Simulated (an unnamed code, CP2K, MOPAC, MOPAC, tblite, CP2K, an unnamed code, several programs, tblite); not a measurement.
# What cheap methods get right for SrZn2Sb2

Aim: run SrZn2Sb2 through methods of unlike cost and see what each gets.

Computed with MOPAC, tblite, CP2K, the unnamed code (versions at each run) (no spin polarisation, static lattice; gaps from single points on the cell relaxed beforehand with r²SCAN, unless a step's input says otherwise).

8 further runs of the same task are left out: 8 set aside as unsound or not needed.

## Step 1: The starting structure

The structure is trigonal, space group P-3m1 (No. 164). Conventional cell: a = 4.518 Å, b = 4.518 Å, c = 7.706 Å, α = 90.00°, β = 90.00°, γ = 120.00°. Sr (site symmetry -3m) is surrounded by 6 Sb at 3.35 Å and 6 Zn at 3.84 Å. Zn (site symmetry 3m) is surrounded by 4 Sb at 2.71 to 2.79 Å. Sb (site symmetry 3m) has 4 Zn at 2.71 to 2.79 Å and 3 Sr at 3.35 Å in its first shell of neighbours.

As a file:

```
CELL_PARAMETERS angstrom
4.51810 0.00000 0.00000
-2.25905 3.91279 0.00000
0.00000 0.00000 7.70632
ATOMIC_POSITIONS crystal
Sr 0.00000 0.00000 0.00000
Zn 0.33333 0.66667 0.63360
Zn 0.66667 0.33333 0.36640
Sb 0.33333 0.66667 0.27203
Sb 0.66667 0.33333 0.72797
```

The structure type (CaAl2Si2 type) is imposed and need not be the compound's stable one.

## Step 2: PM6 (semi-empirical, MOPAC 23.2.5)

The gap of PM6 and PM7 is a difference of Hartree-Fock-like orbital energies, with no screening; it often comes out too large, and it hangs on the parameters.

The input, run.mop:

```
PM6 1SCF GRADIENTS AUX(PRECISION=6) THREADS=1
crystal as a cluster of 3x3x2 conventional cells

Sr 0.000000 1 0.000000 1 0.000000 1
Zn -0.000000 1 2.608529 1 4.882722 1
Zn 2.259052 1 1.304264 1 2.823598 1
Sb -0.000000 1 2.608529 1 2.096317 1
Sb 2.259052 1 1.304264 1 5.610003 1
Sr 0.000000 1 0.000000 1 7.706320 1
Zn -0.000000 1 2.608529 1 12.589043 1
Zn 2.259052 1 1.304264 1 10.529918 1
Sb -0.000000 1 2.608529 1 9.802638 1
Sb 2.259052 1 1.304264 1 13.316323 1
Sr -2.259052 1 3.912793 1 0.000000 1
Zn -2.259052 1 6.521322 1 4.882722 1
Zn -0.000000 1 5.217057 1 2.823598 1
Sb -2.259052 1 6.521322 1 2.096317 1
Sb -0.000000 1 5.217057 1 5.610003 1
Sr -2.259052 1 3.912793 1 7.706320 1
Zn -2.259052 1 6.521322 1 12.589043 1
Zn -0.000000 1 5.217057 1 10.529918 1
Sb -2.259052 1 6.521322 1 9.802638 1
Sb -0.000000 1 5.217057 1 13.316323 1
Sr -4.518104 1 7.825586 1 0.000000 1
Zn -4.518104 1 10.434115 1 4.882722 1
Zn -2.259052 1 9.129850 1 2.823598 1
Sb -4.518104 1 10.434115 1 2.096317 1
Sb -2.259052 1 9.129850 1 5.610003 1
Sr -4.518104 1 7.825586 1 7.706320 1
Zn -4.518104 1 10.434115 1 12.589043 1
Zn -2.259052 1 9.129850 1 10.529918 1
Sb -4.518104 1 10.434115 1 9.802638 1
Sb -2.259052 1 9.129850 1 13.316323 1
Sr 4.518104 1 0.000000 1 0.000000 1
Zn 4.518104 1 2.608529 1 4.882722 1
Zn 6.777156 1 1.304264 1 2.823598 1
Sb 4.518104 1 2.608529 1 2.096317 1
Sb 6.777156 1 1.304264 1 5.610003 1
Sr 4.518104 1 0.000000 1 7.706320 1
Zn 4.518104 1 2.608529 1 12.589043 1
Zn 6.777156 1 1.304264 1 10.529918 1
Sb 4.518104 1 2.608529 1 9.802638 1
Sb 6.777156 1 1.304264 1 13.316323 1
Sr 2.259052 1 3.912793 1 0.000000 1
Zn 2.259052 1 6.521322 1 4.882722 1
Zn 4.518104 1 5.217057 1 2.823598 1
Sb 2.259052 1 6.521322 1 2.096317 1
Sb 4.518104 1 5.217057 1 5.610003 1
Sr 2.259052 1 3.912793 1 7.706320 1
Zn 2.259052 1 6.521322 1 12.589043 1
Zn 4.518104 1 5.217057 1 10.529918 1
Sb 2.259052 1 6.521322 1 9.802638 1
Sb 4.518104 1 5.217057 1 13.316323 1
Sr -0.000000 1 7.825586 1 0.000000 1
Zn -0.000000 1 10.434115 1 4.882722 1
Zn 2.259052 1 9.129850 1 2.823598 1
Sb -0.000000 1 10.434115 1 2.096317 1
Sb 2.259052 1 9.129850 1 5.610003 1
Sr -0.000000 1 7.825586 1 7.706320 1
Zn -0.000000 1 10.434115 1 12.589043 1
Zn 2.259052 1 9.129850 1 10.529918 1
Sb -0.000000 1 10.434115 1 9.802638 1
Sb 2.259052 1 9.129850 1 13.316323 1
Sr 9.036208 1 0.000000 1 0.000000 1
Zn 9.036208 1 2.608529 1 4.882722 1
Zn 11.295261 1 1.304264 1 2.823598 1
Sb 9.036208 1 2.608529 1 2.096317 1
Sb 11.295261 1 1.304264 1 5.610003 1
Sr 9.036208 1 0.000000 1 7.706320 1
Zn 9.036208 1 2.608529 1 12.589043 1
Zn 11.295261 1 1.304264 1 10.529918 1
Sb 9.036208 1 2.608529 1 9.802638 1
Sb 11.295261 1 1.304264 1 13.316323 1
Sr 6.777156 1 3.912793 1 0.000000 1
Zn 6.777156 1 6.521322 1 4.882722 1
Zn 9.036208 1 5.217057 1 2.823598 1
Sb 6.777156 1 6.521322 1 2.096317 1
Sb 9.036208 1 5.217057 1 5.610003 1
Sr 6.777156 1 3.912793 1 7.706320 1
Zn 6.777156 1 6.521322 1 12.589043 1
Zn 9.036208 1 5.217057 1 10.529918 1
Sb 6.777156 1 6.521322 1 9.802638 1
Sb 9.036208 1 5.217057 1 13.316323 1
Sr 4.518104 1 7.825586 1 0.000000 1
Zn 4.518104 1 10.434115 1 4.882722 1
Zn 6.777156 1 9.129850 1 2.823598 1
Sb 4.518104 1 10.434115 1 2.096317 1
Sb 6.777156 1 9.129850 1 5.610003 1
Sr 4.518104 1 7.825586 1 7.706320 1
Zn 4.518104 1 10.434115 1 12.589043 1
Zn 6.777156 1 9.129850 1 10.529918 1
Sb 4.518104 1 10.434115 1 9.802638 1
Sb 6.777156 1 9.129850 1 13.316323 1
Tv 13.554313 1 0.000000 1 0.000000 1
Tv -6.777156 1 11.738379 1 0.000000 1
Tv 0.000000 1 0.000000 1 15.412640 1
```

The run is started by

```bash
$ mopac run.mop
```

Output (excerpt; [...] marks lines left out):

```text
[...]
           Empirical Formula: Sr18 Zn36 Sb36  =    90 atoms
[...]
     SCF FIELD WAS ACHIEVED
[...]
                                                       MOPAC v23.2.5 Linux
          FINAL HEAT OF FORMATION =     -11715.01172 KCAL/MOL =  -49015.60903 KJ/MOL
          H.o.F. per unit cell    =       -650.83398 KCAL, for 18 unit cells, unit cell = Sr1 Zn2 Sb2
          GRADIENT NORM           =       2258.25843          =       238.04135 PER ATOM
          IONIZATION POTENTIAL    =          5.296725 EV
          HOMO LUMO ENERGIES (EV) =         -5.297 -1.463
          NO. OF FILLED LEVELS    =        144
          MOLECULAR WEIGHT        =       8313.8400         POINT GROUP:  C1
          VOLUME OF UNIT CELL     =       2452.238 CUBIC ANGSTROMS
          DENSITY                 =          5.630 GRAMS/CC
                              A   =         13.554 ANGSTROMS
                              B   =         13.554 ANGSTROMS
                              C   =         15.413 ANGSTROMS
[...]
                             CARTESIAN COORDINATES
   1   Sr        0.000000000     0.000000000     0.000000000
   2   Zn       -0.000000000     2.608529000     4.882722000
   3   Zn        2.259052000     1.304264000     2.823598000
   4   Sb       -0.000000000     2.608529000     2.096317000
   5   Sb        2.259052000     1.304264000     5.610003000
   6   Sr        0.000000000     0.000000000     7.706320000
   7   Zn       -0.000000000     2.608529000    12.589043000
   8   Zn        2.259052000     1.304264000    10.529918000
   9   Sb       -0.000000000     2.608529000     9.802638000
  10   Sb        2.259052000     1.304264000    13.316323000
  11   Sr       -2.259052000     3.912793000     0.000000000
  12   Zn       -2.259052000     6.521322000     4.882722000
  13   Zn       -0.000000000     5.217057000     2.823598000
[...]
              NET ATOMIC CHARGES AND DIPOLE CONTRIBUTIONS
  ATOM NO.   TYPE          CHARGE      No. of ELECS.   s-Pop       p-Pop       d-Pop
    1         Sr           0.106700        1.8933     0.54869     1.34461
    2         Zn          -0.629677        2.6297     1.18914     1.44053
    3         Zn          -0.628862        2.6289     1.18914     1.43972
    4         Sb           0.576185        4.4238     1.36415     3.05868     0.00099
    5         Sb           0.576341        4.4237     1.36442     3.05825     0.00099
    6         Sr           0.106841        1.8932     0.54859     1.34457
    7         Zn          -0.629670        2.6297     1.18918     1.44049
    8         Zn          -0.628871        2.6289     1.18915     1.43972
    9         Sb           0.576115        4.4239     1.36407     3.05882     0.00099
   10         Sb           0.576405        4.4236     1.36432     3.05828     0.00099
   11         Sr           0.106813        1.8932     0.54868     1.34450
   12         Zn          -0.630289        2.6303     1.18913     1.44116
[...]
 * JOB ENDED NORMALLY *
[...]
```

Wall time 22 s (1 thread of Arm Neoverse V2, shared host); peak memory 0.071 GiB.

Gap 3.83 eV. The 90 atoms of the cluster fold only a few k-points onto the zone centre, so gap and energy may not be converged in the cluster's size. The state is unphysical (a heat of formation of -130 kcal/mol an atom), so these numbers say nothing of the crystal.

## Step 3: PM7 (semi-empirical, MOPAC 23.2.5)

The input, run.mop:

```
PM7 1SCF GRADIENTS AUX(PRECISION=6) THREADS=1
crystal as a cluster of 3x3x2 conventional cells

Sr 0.000000 1 0.000000 1 0.000000 1
Zn -0.000000 1 2.608529 1 4.882722 1
Zn 2.259052 1 1.304264 1 2.823598 1
Sb -0.000000 1 2.608529 1 2.096317 1
Sb 2.259052 1 1.304264 1 5.610003 1
Sr 0.000000 1 0.000000 1 7.706320 1
Zn -0.000000 1 2.608529 1 12.589043 1
Zn 2.259052 1 1.304264 1 10.529918 1
Sb -0.000000 1 2.608529 1 9.802638 1
Sb 2.259052 1 1.304264 1 13.316323 1
Sr -2.259052 1 3.912793 1 0.000000 1
Zn -2.259052 1 6.521322 1 4.882722 1
Zn -0.000000 1 5.217057 1 2.823598 1
Sb -2.259052 1 6.521322 1 2.096317 1
Sb -0.000000 1 5.217057 1 5.610003 1
Sr -2.259052 1 3.912793 1 7.706320 1
Zn -2.259052 1 6.521322 1 12.589043 1
Zn -0.000000 1 5.217057 1 10.529918 1
Sb -2.259052 1 6.521322 1 9.802638 1
Sb -0.000000 1 5.217057 1 13.316323 1
Sr -4.518104 1 7.825586 1 0.000000 1
Zn -4.518104 1 10.434115 1 4.882722 1
Zn -2.259052 1 9.129850 1 2.823598 1
Sb -4.518104 1 10.434115 1 2.096317 1
Sb -2.259052 1 9.129850 1 5.610003 1
Sr -4.518104 1 7.825586 1 7.706320 1
Zn -4.518104 1 10.434115 1 12.589043 1
Zn -2.259052 1 9.129850 1 10.529918 1
Sb -4.518104 1 10.434115 1 9.802638 1
Sb -2.259052 1 9.129850 1 13.316323 1
Sr 4.518104 1 0.000000 1 0.000000 1
Zn 4.518104 1 2.608529 1 4.882722 1
Zn 6.777156 1 1.304264 1 2.823598 1
Sb 4.518104 1 2.608529 1 2.096317 1
Sb 6.777156 1 1.304264 1 5.610003 1
Sr 4.518104 1 0.000000 1 7.706320 1
Zn 4.518104 1 2.608529 1 12.589043 1
Zn 6.777156 1 1.304264 1 10.529918 1
Sb 4.518104 1 2.608529 1 9.802638 1
Sb 6.777156 1 1.304264 1 13.316323 1
Sr 2.259052 1 3.912793 1 0.000000 1
Zn 2.259052 1 6.521322 1 4.882722 1
Zn 4.518104 1 5.217057 1 2.823598 1
Sb 2.259052 1 6.521322 1 2.096317 1
Sb 4.518104 1 5.217057 1 5.610003 1
Sr 2.259052 1 3.912793 1 7.706320 1
Zn 2.259052 1 6.521322 1 12.589043 1
Zn 4.518104 1 5.217057 1 10.529918 1
Sb 2.259052 1 6.521322 1 9.802638 1
Sb 4.518104 1 5.217057 1 13.316323 1
Sr -0.000000 1 7.825586 1 0.000000 1
Zn -0.000000 1 10.434115 1 4.882722 1
Zn 2.259052 1 9.129850 1 2.823598 1
Sb -0.000000 1 10.434115 1 2.096317 1
Sb 2.259052 1 9.129850 1 5.610003 1
Sr -0.000000 1 7.825586 1 7.706320 1
Zn -0.000000 1 10.434115 1 12.589043 1
Zn 2.259052 1 9.129850 1 10.529918 1
Sb -0.000000 1 10.434115 1 9.802638 1
Sb 2.259052 1 9.129850 1 13.316323 1
Sr 9.036208 1 0.000000 1 0.000000 1
Zn 9.036208 1 2.608529 1 4.882722 1
Zn 11.295261 1 1.304264 1 2.823598 1
Sb 9.036208 1 2.608529 1 2.096317 1
Sb 11.295261 1 1.304264 1 5.610003 1
Sr 9.036208 1 0.000000 1 7.706320 1
Zn 9.036208 1 2.608529 1 12.589043 1
Zn 11.295261 1 1.304264 1 10.529918 1
Sb 9.036208 1 2.608529 1 9.802638 1
Sb 11.295261 1 1.304264 1 13.316323 1
Sr 6.777156 1 3.912793 1 0.000000 1
Zn 6.777156 1 6.521322 1 4.882722 1
Zn 9.036208 1 5.217057 1 2.823598 1
Sb 6.777156 1 6.521322 1 2.096317 1
Sb 9.036208 1 5.217057 1 5.610003 1
Sr 6.777156 1 3.912793 1 7.706320 1
Zn 6.777156 1 6.521322 1 12.589043 1
Zn 9.036208 1 5.217057 1 10.529918 1
Sb 6.777156 1 6.521322 1 9.802638 1
Sb 9.036208 1 5.217057 1 13.316323 1
Sr 4.518104 1 7.825586 1 0.000000 1
Zn 4.518104 1 10.434115 1 4.882722 1
Zn 6.777156 1 9.129850 1 2.823598 1
Sb 4.518104 1 10.434115 1 2.096317 1
Sb 6.777156 1 9.129850 1 5.610003 1
Sr 4.518104 1 7.825586 1 7.706320 1
Zn 4.518104 1 10.434115 1 12.589043 1
Zn 6.777156 1 9.129850 1 10.529918 1
Sb 4.518104 1 10.434115 1 9.802638 1
Sb 6.777156 1 9.129850 1 13.316323 1
Tv 13.554313 1 0.000000 1 0.000000 1
Tv -6.777156 1 11.738379 1 0.000000 1
Tv 0.000000 1 0.000000 1 15.412640 1
```

The run is started by

```bash
$ mopac run.mop
```

Output (excerpt; [...] marks lines left out):

```text
[...]
           Empirical Formula: Sr18 Zn36 Sb36  =    90 atoms
[...]
     SCF FIELD WAS ACHIEVED
[...]
                                                       MOPAC v23.2.5 Linux
          FINAL HEAT OF FORMATION =      62916.12924 KCAL/MOL =  263241.08475 KJ/MOL
          Calculated Heat of Formation is very large, re-run using keyword 'CHECK'
          H.o.F. per unit cell    =       3495.34051 KCAL, for 18 unit cells, unit cell = Sr1 Zn2 Sb2
          GRADIENT NORM           =      18896.72610          =       1991.88990 PER ATOM
          IONIZATION POTENTIAL    =          4.988071 EV
          HOMO LUMO ENERGIES (EV) =         -4.988 -2.643
          NO. OF FILLED LEVELS    =        144
          MOLECULAR WEIGHT        =       8313.8400         POINT GROUP:  C1
          VOLUME OF UNIT CELL     =       2452.238 CUBIC ANGSTROMS
          DENSITY                 =          5.630 GRAMS/CC
[...]
              NET ATOMIC CHARGES AND DIPOLE CONTRIBUTIONS
  ATOM NO.   TYPE          CHARGE      No. of ELECS.   s-Pop       p-Pop       d-Pop
    1         Sr           1.650067        0.3499     0.34955     0.00038
    2         Zn           0.837736        1.1623     0.93139     0.23087
    3         Zn           0.837736        1.1623     0.93139     0.23087
    4         Sb          -1.662770        6.6628     1.93448     4.45398     0.27431
    5         Sb          -1.662770        6.6628     1.93448     4.45398     0.27431
    6         Sr           1.650067        0.3499     0.34955     0.00038
    7         Zn           0.837736        1.1623     0.93139     0.23087
    8         Zn           0.837736        1.1623     0.93139     0.23087
    9         Sb          -1.662770        6.6628     1.93448     4.45398     0.27431
   10         Sb          -1.662770        6.6628     1.93448     4.45398     0.27431
   11         Sr           1.650067        0.3499     0.34955     0.00038
   12         Zn           0.837736        1.1623     0.93139     0.23087
[...]
 * JOB ENDED NORMALLY *
[...]
```

Wall time 37 s (1 thread of Arm Neoverse V2, shared host); peak memory 0.072 GiB.

Gap 2.35 eV. The 90 atoms of the cluster fold only a few k-points onto the zone centre, so gap and energy may not be converged in the cluster's size. The state is unphysical (a heat of formation of +699 kcal/mol an atom), so these numbers say nothing of the crystal.

## Step 4: GFN1-xTB (tight binding, tblite 0.8.0)

The input, run.py:

```python
import json
from ase import Atoms
from ase.build import make_supercell
from ase.units import Bohr, GPa, Hartree
from tblite.interface import Calculator

atoms = Atoms(['Sr', 'Zn', 'Zn', 'Sb', 'Sb'],
              cell=[[4.51810424, 0.0, 0.0], [-2.25905212, 3.91279305, 0.0], [0.0, 0.0, 7.70632009]],
              scaled_positions=[[0.0, 0.0, 0.0], [0.333333333, 0.666666667, 0.633599751], [0.666666667, 0.333333333, 0.366400249], [0.333333333, 0.666666667, 0.272025744], [0.666666667, 0.333333333, 0.727974256]],
              pbc=True)
cluster = make_supercell(atoms, [[3, 0, 0], [0, 3, 0], [0, 0, 2]])
calc = Calculator('GFN1-xTB', cluster.numbers, cluster.positions / Bohr, lattice=cluster.cell[:] / Bohr, periodic=cluster.pbc)
calc.set('temperature', 0.02 / Hartree)
calc.set('max-iter', 150)
res = calc.singlepoint()
levels = res.get('orbital-energies') * Hartree
nv = round(res.get('orbital-occupations').sum() / 2)
cells = len(cluster) // len(atoms)
out = {'energy_per_cell': res.get('energy') * Hartree / cells, 'homo': levels[nv - 1], 'lumo': levels[nv],
       'stress': (-res.get('virial') * Hartree / cluster.get_volume() / GPa).tolist(), 'charges': res.get('charges')[:len(atoms)].tolist(), 'electrons': 2 * nv / cells}
json.dump(out, open('results.json', 'w'))
for key, value in out.items():
    print(key, value)
```

The run is started by

```bash
$ python run.py
```

Output:

```text
------------------------------------------------------------
  cycle        total energy    energy error   density error
------------------------------------------------------------
      1     -130.8267883744  -1.3033229E+02   6.7801044E-01
      2      4065.832409109   4.1966592E+03   1.4797014E+00
      3      31352.17563105   2.7286343E+04   3.9738671E+00
      4      22417.11491448  -8.9350607E+03   3.3103479E+00
      5      3094.556980502  -1.9322558E+04   1.2778361E+00
      6     -124.3287870603  -3.2188858E+03   2.8421086E-01
      7      352.9985180609   4.7732731E+02   5.1044773E-01
      8      176.2351228476  -1.7676340E+02   4.4292187E-01
      9      179.7106927767   3.4755699E+00   4.4418183E-01
     10      243.8226700285   6.4111977E+01   4.4120974E-01
     11      155.8614612548  -8.7961209E+01   3.8262310E-01
     12      155.2030661417  -6.5839511E-01   3.7835111E-01
     13      181.2320728446   2.6029007E+01   3.8980215E-01
     14      178.7215521902  -2.5105207E+00   3.8571625E-01
     15      59.72347117672  -1.1899808E+02   3.0366370E-01
     16     -93.74045179072  -1.5346392E+02   1.3902155E-01
     17     -132.9893083259  -3.9248857E+01   1.3934110E-02
     18     -132.9181107243   7.1197602E-02   1.3420934E-02
     19     -132.8894287493   2.8681975E-02   1.4337357E-02
     20     -132.2864525642   6.0297619E-01   1.9326869E-02
     21     -132.1455269023   1.4092566E-01   2.0643791E-02
     22     -132.4248027133  -2.7927581E-01   1.6974696E-02
     23     -132.6477154852  -2.2291277E-01   1.3469426E-02
     24     -132.9739337557  -3.2621827E-01   4.9383560E-03
     25     -133.0198918983  -4.5958143E-02   1.3056554E-03
     26     -133.0194068345   4.8506386E-04   1.3472526E-03
     27     -133.0160644577   3.3423768E-03   1.8369981E-03
     28     -133.0209617416  -4.8972839E-03   1.0105533E-03
     29     -133.0223685664  -1.4068248E-03   5.8078308E-04
     30     -133.0228130902  -4.4452377E-04   3.3922789E-04
     31     -133.0230152622  -2.0217198E-04   1.2439940E-04
     32     -133.0230413242  -2.6062040E-05   5.0702716E-05
     33     -133.0230270670   1.4257250E-05   9.6127277E-05
     34     -133.0230212087   5.8582834E-06   1.0886250E-04
     35     -133.0230385006  -1.7291913E-05   5.7814425E-05
     36     -133.0230447104  -6.2097588E-06   1.8786346E-05
     37     -133.0230451299  -4.1952666E-07   1.2663916E-05
------------------------------------------------------------

energy_per_cell -201.09674617589837
homo 5.690859197640168
lumo 6.251906590743758
stress [[4.190555333783984, -0.0009485421196450075, 0.00032416699875552487], [-0.0009485421196450307, 4.189454460169617, 0.000620483755535297], [0.00032416699875543347, 0.0006204837555352732, -1.1928823304256024]]
charges [0.5790640711646228, -0.25821595897205174, -0.26025205138947427, -0.0332919517648913, -0.03229176661140162]
electrons 16.0
```

Gap 0.56 eV; pressure 2.4 GPa. The 90 atoms of the cluster fold only a few k-points onto the zone centre, so gap and energy may not be converged in the cluster's size. The state is unphysical (a highest filled level at 6 eV), so these numbers say nothing of the crystal.

(Part 1 of 2 ends here.)
